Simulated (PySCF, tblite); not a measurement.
# C₅H₁₁GaO: geometry, infrared bands and NMR shifts

What infrared bands and NMR shifts should C₅H₁₁GaO (`C=[CH][Ga]([CH3])[O]CC`) show?

Computed with tblite 0.8.0 and PySCF 2.14.0, with density-fitted response routines of our own, on a single molecule in the gas phase. Atoms are numbered from 0 throughout.

## Step 1: Starting geometry

18 atoms, charge 0, multiplicity 1; geometry from: force field or distance geometry start.

Bonds of the start (Å): C0–C1 1.33, C1–Ga2 2.18, Ga2–C3 2.05, Ga2–O4 1.81, O4–C5 1.41, C5–C6 1.52, C0–H7 1.11, C0–H8 1.08, C1–H9 1.09, C3–H10 1.14, C3–H11 1.12, C3–H12 1.11, C5–H13 1.12, C5–H14 1.11, C6–H15 1.14, C6–H16 1.12, C6–H17 1.10.

## Step 2: Relaxing the molecule with GFN2-xTB

What the job is given:

```
{"job": {"kind": "relax", "xc": "GFN2-xTB", "basis": "xTB"}, "charge": 0, "multiplicity": 1}
C     -2.042700     2.284200    -0.189900
C     -2.477100     1.150700     0.351000
Ga    -0.860300    -0.263700     0.715300
C     -1.395800    -1.715300    -0.634200
O      0.918100     0.021400     0.505800
C      1.607700    -0.482900    -0.618300
C      3.060600    -0.054200    -0.464000
H     -2.747500     3.110300    -0.424600
H     -0.986400     2.398300    -0.399600
H     -3.516600     0.951700     0.607300
H     -1.422100    -2.800000    -0.294600
H     -2.438400    -1.532000    -0.984900
H     -0.634100    -1.560200    -1.425000
H      1.539200    -1.597500    -0.664600
H      1.149700    -0.035500    -1.520700
H      3.508000    -0.675100     0.374600
H      3.094800     0.994600    -0.077500
H      3.634000    -0.188500    -1.397200
```

Started as:

```console
> OMP_NUM_THREADS=1 python probes_run.py task.json out
```

This one command runs all jobs of the session in turn.

What it wrote:

```text
step      E/eV     max force
  0    -584.88890    1.729
  1    -585.06897    1.117
  2    -585.18902    0.978
  3    -585.25416    0.821
  4    -585.32123    0.505
  5    -585.35030    0.397
  6    -585.37975    0.570
  7    -585.41135    0.591
  8    -585.44425    0.435
  9    -585.47737    0.381
 10    -585.50647    0.349
 11    -585.52823    0.294
 12    -585.54699    0.334
 13    -585.56131    0.264
 14    -585.57068    0.237
 15    -585.57773    0.231
 16    -585.58479    0.223
 17    -585.59436    0.331
 18    -585.60691    0.386
 19    -585.62022    0.348
 20    -585.63333    0.258
 21    -585.64901    0.362
 22    -585.67098    0.540
 23    -585.69796    0.556
 24    -585.72424    0.393
 25    -585.74669    0.310
 26    -585.76421    0.415
 27    -585.78478    0.539
 28    -585.80523    0.521
 29    -585.81098    0.741
 30    -585.83240    0.259
 31    -585.84067    0.211
 32    -585.85351    0.266
 33    -585.86117    0.265
 34    -585.87178    0.244
 35    -585.88330    0.273
 36    -585.89529    0.300
 37    -585.91098    0.304
 38    -585.92846    0.312
 39    -585.94337    0.277
 40    -585.95148    0.245
 41    -585.96237    0.214
 42    -585.97111    0.202
 43    -585.98180    0.207
 44    -585.99065    0.218
 45    -585.99864    0.182
 46    -586.00473    0.178
 47    -586.00988    0.171
 48    -586.01387    0.155
 49    -586.01740    0.134
 50    -586.02083    0.139
 51    -586.02433    0.132
 52    -586.02796    0.130
 53    -586.03110    0.159
 54    -586.03360    0.112
 55    -586.03578    0.104
 56    -586.03803    0.116
 57    -586.04001    0.111
 58    -586.04167    0.087
 59    -586.04326    0.095
 60    -586.04518    0.133
 61    -586.04727    0.150
 62    -586.04960    0.133
 63    -586.05194    0.140
 64    -586.05489    0.142
 65    -586.05876    0.138
 66    -586.06365    0.143
 67    -586.06762    0.151
 68    -586.07077    0.153
 69    -586.07340    0.121
 70    -586.07645    0.098
 71    -586.07825    0.082
 72    -586.07981    0.070
 73    -586.08081    0.074
 74    -586.08185    0.088
 75    -586.08291    0.089
 76    -586.08401    0.088
 77    -586.08521    0.087
 78    -586.08671    0.101
 79    -586.08868    0.142
 80    -586.09103    0.131
 81    -586.09367    0.128
 82    -586.09643    0.127
 83    -586.09911    0.114
 84    -586.10134    0.109
 85    -586.10317    0.099
 86    -586.10472    0.083
 87    -586.10628    0.123
 88    -586.10749    0.078
 89    -586.10856    0.079
 90    -586.10944    0.073
 91    -586.11036    0.065
 92    -586.11131    0.068
 93    -586.11214    0.064
 94    -586.11289    0.072
 95    -586.11389    0.085
 96    -586.11537    0.084
 97    -586.11714    0.089
 98    -586.11851    0.089
 99    -586.11954    0.074
100    -586.12045    0.086
101    -586.12202    0.092
102    -586.12516    0.118
103    -586.12826    0.159
104    -586.13079    0.223
105    -586.13424    0.147
106    -586.13720    0.144
107    -586.14048    0.153
108    -586.13529    0.457
109    -586.14320    0.181
110    -586.14443    0.118
111    -586.14583    0.085
112    -586.14686    0.159
113    -586.14784    0.049
114    -586.14826    0.038
115    -586.14880    0.045
116    -586.14910    0.050
117    -586.14958    0.044
118    -586.14999    0.046
119    -586.15031    0.047
120    -586.15060    0.049
121    -586.15093    0.055
122    -586.15137    0.066
123    -586.15195    0.072
124    -586.15262    0.065
125    -586.15329    0.054
126    -586.15363    0.106
127    -586.15407    0.081
128    -586.15453    0.063
129    -586.15509    0.030
130    -586.15553    0.034
131    -586.15571    0.028
132    -586.15588    0.033
133    -586.15606    0.027
134    -586.15624    0.033
135    -586.15644    0.038
136    -586.15669    0.040
137    -586.15697    0.042
138    -586.15726    0.038
139    -586.15753    0.040
140    -586.15781    0.040
141    -586.15816    0.035
142    -586.15852    0.043
143    -586.15886    0.045
144    -586.15917    0.034
145    -586.15944    0.035
146    -586.15967    0.027
147    -586.15988    0.031
148    -586.16009    0.038
149    -586.16028    0.039
150    -586.16048    0.029
151    -586.16066    0.027
152    -586.16088    0.030
153    -586.16113    0.036
154    -586.16147    0.043
155    -586.16187    0.046
156    -586.16226    0.041
157    -586.16265    0.048
158    -586.16303    0.041
159    -586.16340    0.043
160    -586.16374    0.053
161    -586.16402    0.044
162    -586.16429    0.038
163    -586.16457    0.038
164    -586.16479    0.040
165    -586.16497    0.028
166    -586.16516    0.032
167    -586.16537    0.030
168    -586.16555    0.026
169    -586.16567    0.048
170    -586.16577    0.020
171    -586.16585    0.016
172    -586.16594    0.016
173    -586.16601    0.016
174    -586.16608    0.016
175    -586.16614    0.017
176    -586.16618    0.011
177    -586.16621    0.010
```

The steps of the relaxation: (not every step is listed)

| step | energy from step 0 (eV) | largest force (eV/Å) |
| --- | --- | --- |
| 0 | 0.0000 | 1.7293 |
| 1 | -0.1801 | 1.1165 |
| 2 | -0.3001 | 0.9778 |
| 3 | -0.3653 | 0.8212 |
| 4 | -0.4323 | 0.5050 |
| 5 | -0.4614 | 0.3973 |
| 6 | -0.4908 | 0.5703 |
| 7 | -0.5224 | 0.5906 |
| 8 | -0.5553 | 0.4353 |
| 24 | -0.8353 | 0.3932 |
| 40 | -1.0626 | 0.2447 |
| 56 | -1.1491 | 0.1161 |
| 72 | -1.1909 | 0.0703 |
| 88 | -1.2186 | 0.0778 |
| 104 | -1.2419 | 0.2231 |
| 120 | -1.2617 | 0.0491 |
| 136 | -1.2678 | 0.0402 |
| 152 | -1.2720 | 0.0301 |
| 168 | -1.2767 | 0.0256 |
| 172 | -1.2770 | 0.0158 |
| 173 | -1.2771 | 0.0157 |
| 174 | -1.2772 | 0.0164 |
| 175 | -1.2772 | 0.0175 |
| 176 | -1.2773 | 0.0112 |
| 177 | -1.2773 | 0.0100 |

Close pairs (by a distance rule), those that changed most:

| bond | before (Å) | after (Å) | change (Å) |
| --- | --- | --- | --- |
| C1–Ga2 | 2.179 | 2.044 | -0.135 |
| Ga2–O4 | 1.813 | 1.730 | -0.083 |
| C6–H15 | 1.135 | 1.088 | -0.047 |
| C3–H10 | 1.137 | 1.091 | -0.046 |
| C6–H16 | 1.118 | 1.089 | -0.029 |
| C0–H7 | 1.111 | 1.083 | -0.028 |
| C3–H11 | 1.115 | 1.090 | -0.025 |
| C5–H13 | 1.118 | 1.098 | -0.020 |

The end geometry stands in the next job.

## Step 3: Infrared spectrum with GFN2-xTB

What the job is given:

```
{"job": {"kind": "ir", "xc": "GFN2-xTB", "basis": "xTB"}, "charge": 0, "multiplicity": 1}
C     -1.264818     2.385723     0.042935
C     -1.911477     1.235308     0.148652
Ga    -1.077063    -0.539127    -0.427482
C     -1.960373    -2.378691    -0.485675
O      0.554102    -0.600085    -1.001797
C      1.884335    -0.210365    -1.234118
C      2.542096     0.359687     0.017540
H     -1.697451     3.336097     0.331884
H     -0.254482     2.426126    -0.346213
H     -2.926061     1.219770     0.538243
H     -1.560456    -3.012911     0.306957
H     -3.040462    -2.299074    -0.358539
H     -1.744909    -2.854041    -1.443639
H      2.443240    -1.093958    -1.569700
H      1.911837     0.537339    -2.037256
H      2.556284    -0.392756     0.803505
H      1.975162     1.218535     0.374123
H      3.561737     0.668741    -0.200598
```

What it wrote:

```text
mode    cm-1     km/mol
  1      30.1      0.16
  2      36.6      0.12
  3      54.5      0.72
  4      77.5      0.11
  5      83.9      2.25
  6      98.3      1.33
  7     120.4      5.23
  8     132.1      8.39
  9     230.5      2.14
 10     252.7     19.82
 11     367.0     12.64
 12     397.7     22.84
 13     436.3      8.04
 14     483.6     50.08
 15     503.4     62.29
 16     627.3     71.89
 17     653.1     84.47
 18     831.2      3.31
 19     911.4     13.17
 20     948.7     35.57
 21     955.6      0.61
 22    1018.5     17.84
 23    1084.6     16.92
 24    1127.9    202.50
 25    1145.0     13.28
 26    1205.3     38.02
 27    1242.4      3.36
 28    1257.4      0.51
 29    1332.6     13.29
 30    1386.3      1.11
 31    1395.7      5.69
 32    1430.2      0.93
 33    1438.2      2.28
 34    1477.0      2.88
 35    1485.8      1.94
 36    1493.2      0.85
 37    1630.6      1.92
 38    2872.8     58.42
 39    2894.8     68.82
 40    2962.3      8.53
 41    2967.5     16.48
 42    2971.5     13.13
 43    2976.2     59.58
 44    3012.7     39.59
 45    3019.4     42.01
 46    3027.0     22.26
 47    3031.5     56.76
 48    3035.5     44.91
```

The strongest bands and the atoms that carry them (share of the mass-weighted mode):

| cm⁻¹ | km/mol | atoms |
| --- | --- | --- |
| 503 | 62.3 | C3 48 %, Ga2 24 %, C1 11 % |
| 627 | 71.9 | H10 44 %, H12 33 %, C3 14 % |
| 653 | 84.5 | H11 46 %, H12 23 %, C3 17 %, H10 11 % |
| 1128 | 202.5 | C5 42 %, O4 34 % |
| 2873 | 58.4 | H14 49 %, H13 42 % |
| 2895 | 68.8 | H13 52 %, H14 44 % |
| 2976 | 59.6 | H11 53 %, H12 21 %, H9 15 % |
| 3032 | 56.8 | H17 77 %, H15 11 % |

## Step 4: Nuclear shieldings: PBE0/pcSseg-1

The job, as its differences from that of step 3:

```diff
@@ -1,2 +1,2 @@
-{"job": {"kind": "ir", "xc": "GFN2-xTB", "basis": "xTB"}, "charge": 0, "multiplicity": 1}
+{"job": {"kind": "nmr", "xc": "PBE0", "basis": "pcSseg-1"}, "charge": 0, "multiplicity": 1}
 C     -1.264818     2.385723     0.042935
```

With the program's defaults for keys left out, this is: GIAO PBE0/pcSseg-1 NMR shielding, non-relativistic, gas phase.

What it wrote:

```text
coarse grid: 65688 points
cycle   1  E = -2196.1974695523  dE = -7.319e-02  |g| = 1.264e+00  |ddm| = 3.789e+00
cycle   2  E = -2195.7279712411  dE =  4.695e-01  |g| = 2.012e+00  |ddm| = 1.992e+00
cycle   3  E = -2196.3734578005  dE = -6.455e-01  |g| = 4.015e-01  |ddm| = 1.552e+00
cycle   4  E = -2196.4037498471  dE = -3.029e-02  |g| = 8.955e-02  |ddm| = 3.159e-01
cycle   5  E = -2196.4048163286  dE = -1.066e-03  |g| = 2.520e-02  |ddm| = 7.452e-02
cycle   6  E = -2196.4049260437  dE = -1.097e-04  |g| = 8.908e-03  |ddm| = 2.147e-02
cycle   7  E = -2196.4049444789  dE = -1.844e-05  |g| = 3.171e-03  |ddm| = 9.178e-03
cycle   8  E = -2196.4049468526  dE = -2.374e-06  |g| = 7.370e-04  |ddm| = 2.984e-03
final grid: 139632 points
cycle   9  E = -2196.4049470796  dE =  1.013e-07  |g| = 1.034e-03  |ddm| = 1.717e-03
cycle  10  E = -2196.4049466195  dE =  4.602e-07  |g| = 1.693e-03  |ddm| = 2.080e-03
cycle  11  E = -2196.4049473498  dE = -7.303e-07  |g| = 1.840e-04  |ddm| = 1.327e-03
cycle  12  E = -2196.4049473576  dE = -7.778e-09  |g| = 2.070e-05  |ddm| = 1.285e-04
cycle  13  E = -2196.4049473576  dE = -5.275e-11  |g| = 6.271e-06  |ddm| = 1.536e-05
converged SCF energy = -2196.4049473576

GIAO shielding tensors (ppm)
atom      isotropic    diamagn.    paramagn.     s11        s22        s33       span
  0 C       43.003     256.457    -213.454    -78.364     45.828    161.545    239.909
  1 C       34.178     261.706    -227.527    -80.370     21.261    161.645    242.014
  2 Ga    1395.702    2643.003   -1247.301   1233.594   1297.801   1655.710    422.116
  3 C      188.390     252.894     -64.504    182.002    184.765    198.404     16.403
  4 O      227.787     406.464    -178.676    148.600    177.531    357.232    208.632
  5 C      117.482     239.572    -122.089     85.765    100.034    166.647     80.882
  6 C      162.470     250.801     -88.331    140.277    161.914    185.220     44.943
  7 H       25.013      28.574      -3.560     22.649     24.172     28.219      5.570
  8 H       25.441      34.531      -9.090     22.308     24.085     29.928      7.620
  9 H       24.886      31.374      -6.489     22.336     24.444     27.877      5.542
 10 H       31.423      31.222       0.201     26.637     28.834     38.797     12.160
 11 H       31.534      29.527       2.007     26.470     28.686     39.445     12.975
 12 H       31.398      30.032       1.366     26.312     29.093     38.790     12.478
 13 H       26.987      28.470      -1.482     21.494     26.848     32.621     11.127
 14 H       27.089      29.406      -2.316     22.078     26.434     32.755     10.677
 15 H       30.316      31.806      -1.490     27.207     28.822     34.918      7.711
 16 H       30.248      33.053      -2.805     26.445     30.084     34.217      7.772
 17 H       30.593      28.406       2.187     26.857     27.218     37.704     10.847
```

Wall time 40 s (1 thread of Arm Neoverse V2, shared host); peak memory 0.87 GiB.

Shifts follow as δ = σ(reference) − σ, with reference shieldings (ppm) from runs at the same level and on the same kind of geometry: ¹H TMS 31.72, ¹³C TMS 186.9, ¹⁷O H2O 336.1. The references are single molecules in the gas phase, so shifts against H2O, NH3, PH3, H3PO4 or CFCl3 are not on the usual liquid scales and can be off by tens of ppm. Atoms listed in one row are averaged.

| atoms | environment | σ (ppm) | δ (ppm) |
| --- | --- | --- | --- |
| C1 | alkene CH | 34.2 | 152.7 |
| C0 | terminal =CH2 carbon | 43.0 | 143.9 |
| C5 | sp3 CH2 bonded to O | 117.5 | 69.4 |
| C6 | methyl carbon | 162.5 | 24.5 |
| C3 | methyl carbon bonded to Ga | 188.4 | -1.5 |
| H9 | hydrogen on an alkene CH | 24.89 | 6.83 |
| H7 | hydrogen on a terminal =CH2 carbon | 25.01 | 6.70 |
| H8 | hydrogen on a terminal =CH2 carbon | 25.44 | 6.28 |
| H13, H14 | hydrogen on an sp3 CH2 bonded to O | 27.04 | 4.68 |
| H15, H16, H17 | hydrogen on a methyl carbon | 30.39 | 1.33 |
| H10, H11, H12 | hydrogen on a methyl carbon bonded to Ga | 31.45 | 0.27 |
| Ga2 | Ga bonded to 2 C, O | 1396 | – |
| O4 | oxygen bonded to C, Ga | 227.8 | 108.3 |

The run also stored atomic charges by several schemes (e):

| atoms | Mulliken | IAO | Hirshfeld | ESP fit |
| --- | --- | --- | --- | --- |
| C0 | -0.14 | -0.27 | -0.09 | -0.28 |
| C1 | -0.56 | -0.42 | -0.17 | -0.49 |
| Ga2 | 1.08 | 0.89 | 0.53 | 0.94 |
| C3 | -0.66 | -0.72 | -0.24 | -0.87 |
| O4 | -0.78 | -0.60 | -0.30 | -0.63 |
| C5 | 0.11 | -0.02 | 0.01 | 0.34 |
| C6 | -0.33 | -0.43 | -0.13 | -0.25 |

Mayer bond orders: C0–C1 1.95, C1–Ga2 0.78, Ga2–C3 0.91, Ga2–O4 0.83, O4–C5 0.89, C5–C6 1.06.

Orbitals, density, ELF and potential are computed afterwards from the orbital file.

Frontier orbitals at PBE0/pcSseg-1, with the share of their density that lies nearest to each atom:

| orbital | energy (eV) | lies on |
| --- | --- | --- |
| HOMO | -6.99 | O4 36 %; C1 17 %; C3 12 % |
| LUMO | -0.91 | Ga2 37 %; C0, C1 about 17 % each |

ELF in a plane through or near 8 of the atoms.

Ten even steps from '0' (0.00) to '9' (1.00):
```
0000000000000000000000000000
0000000000000000000000000000
0000000000000044100000000000
0000000000001899930000000000
0000000000001699910000000000
0000000000277734512761000000
0000000000599926858996000000
0000000000069736227862000000
0000000155000016886100000000
0000575333002413531100000000
0003999658537825661426870000
0001797366367571128789997000
0000000048724750156358983000
0000000189910210037873210000
0000000048600000013641000000
0000000000000000000000000000
0000000000000000000000000000
0000000000000000000000000000
0000000000000000000000000000
0000000000000000000000000000
```
The map spans 12.4 Å across and 12.7 Å up, centred on the molecule. Atoms in the plane (x, y in Å): C0 (0.4, 2.7), C1 (1.4, 1.8), Ga2 (1.2, -0.2), C3 (2.6, -1.6), O4 (-0.4, -0.9), H7 (0.5, 3.8), H8 (-0.6, 2.3), H11 (3.6, -1.2).

log10 of the density (e/Å³) in the same plane.

Values, 10 rows by 14 columns:
```
-4.0 -4.0 -4.0 -4.0 -4.0 -4.0 -4.0 -4.0 -4.0 -4.0 -4.0 -4.0 -4.0 -4.0
-4.0 -4.0 -4.0 -4.0 -4.0 -4.0 -3.0 -2.1 -2.3 -3.3 -4.0 -4.0 -4.0 -4.0
-4.0 -4.0 -4.0 -4.0 -4.0 -2.5 -1.3  0.1 -0.5 -1.8 -2.5 -3.6 -4.0 -4.0
-4.0 -4.0 -4.0 -3.6 -3.0 -1.6 -0.1  0.3  0.3 -0.1 -1.0 -2.6 -4.0 -4.0
-4.0 -4.0 -2.7 -1.9 -1.3 -1.5 -1.7 -0.9 -0.1 -0.5 -1.8 -2.9 -4.0 -4.0
-4.0 -3.2 -1.4 -0.5 -0.1 -0.2  0.0 -0.1  2.7 -0.2 -1.0 -1.3 -2.4 -4.0
-4.0 -3.8 -2.5 -1.8 -0.7 -0.3 -0.5 -0.7 -1.0  0.0  0.2 -0.6 -1.9 -3.7
-4.0 -4.0 -4.0 -3.0 -2.0 -1.8 -2.6 -3.0 -2.2 -1.2 -1.2 -2.0 -3.0 -4.0
-4.0 -4.0 -4.0 -4.0 -4.0 -4.0 -4.0 -4.0 -4.0 -3.3 -3.3 -3.8 -4.0 -4.0
-4.0 -4.0 -4.0 -4.0 -4.0 -4.0 -4.0 -4.0 -4.0 -4.0 -4.0 -4.0 -4.0 -4.0
```
The map spans 12.4 Å across and 12.7 Å up, centred on the molecule. Atoms in the plane (x, y in Å): C0 (0.4, 2.7), C1 (1.4, 1.8), Ga2 (1.2, -0.2), C3 (2.6, -1.6), O4 (-0.4, -0.9), H7 (0.5, 3.8), H8 (-0.6, 2.3), H11 (3.6, -1.2).

On the surface of density 0.002 e/bohr³ the electrostatic potential runs from -1.21 V near O4 to 1.74 V near Ga2.

## Step 5: What came out

| quantity | value |
| --- | --- |
| strongest single infrared mode (GFN2-xTB) | 1128 cm⁻¹, 202 km/mol |
| zero-point energy (GFN2-xTB) | 88.9 kcal/mol |
| ¹³C shifts against TMS (PBE0/pcSseg-1) | 152.7, 143.9, 69.4, 24.5, -1.5 ppm |
| ¹H shifts against TMS (PBE0/pcSseg-1, means over atoms taken as alike) | 6.83, 6.70, 6.28, 4.68, 1.33, 0.27 ppm |
| ¹⁷O shifts against H2O (PBE0/pcSseg-1) | 108.3 ppm |
| shieldings of Ga (PBE0/pcSseg-1) | Ga2 1395.7 ppm |
| surface potential, least and greatest | -1.21 V and 1.74 V |

What this shows: Over 177 steps the energy fell by 1.277 eV; of the close pairs, C1–Ga2 changed most, 2.179 to 2.044 Å. All 48 modes are real, so the xTB geometry is a minimum. The strongest single mode, at 1128 cm⁻¹, moves mainly C5 and O4. GFN2-xTB is a fitted tight-binding method: band positions and strengths are rough. Its intensities can rank the bands wrongly. C1 (alkene CH) lies farthest downfield among carbon, at 152.7 ppm; the olefinic region. The most deshielded hydrogen is H9 (hydrogen on an alkene CH), at 6.83 ppm: olefinic region. At PBE0/pcSseg-1: Shielding is most anisotropic at Ga2 (span 422 ppm, paramagnetic term -1247 ppm). By nearest atom (PBE0/pcSseg-1), the HOMO sits on O4 36 %; C1 17 % and the LUMO on Ga2 37 %; C0, C1 about 17 % each. Spin-orbit coupling is left out, which matters for shieldings and couplings at and beside the heavy atoms.
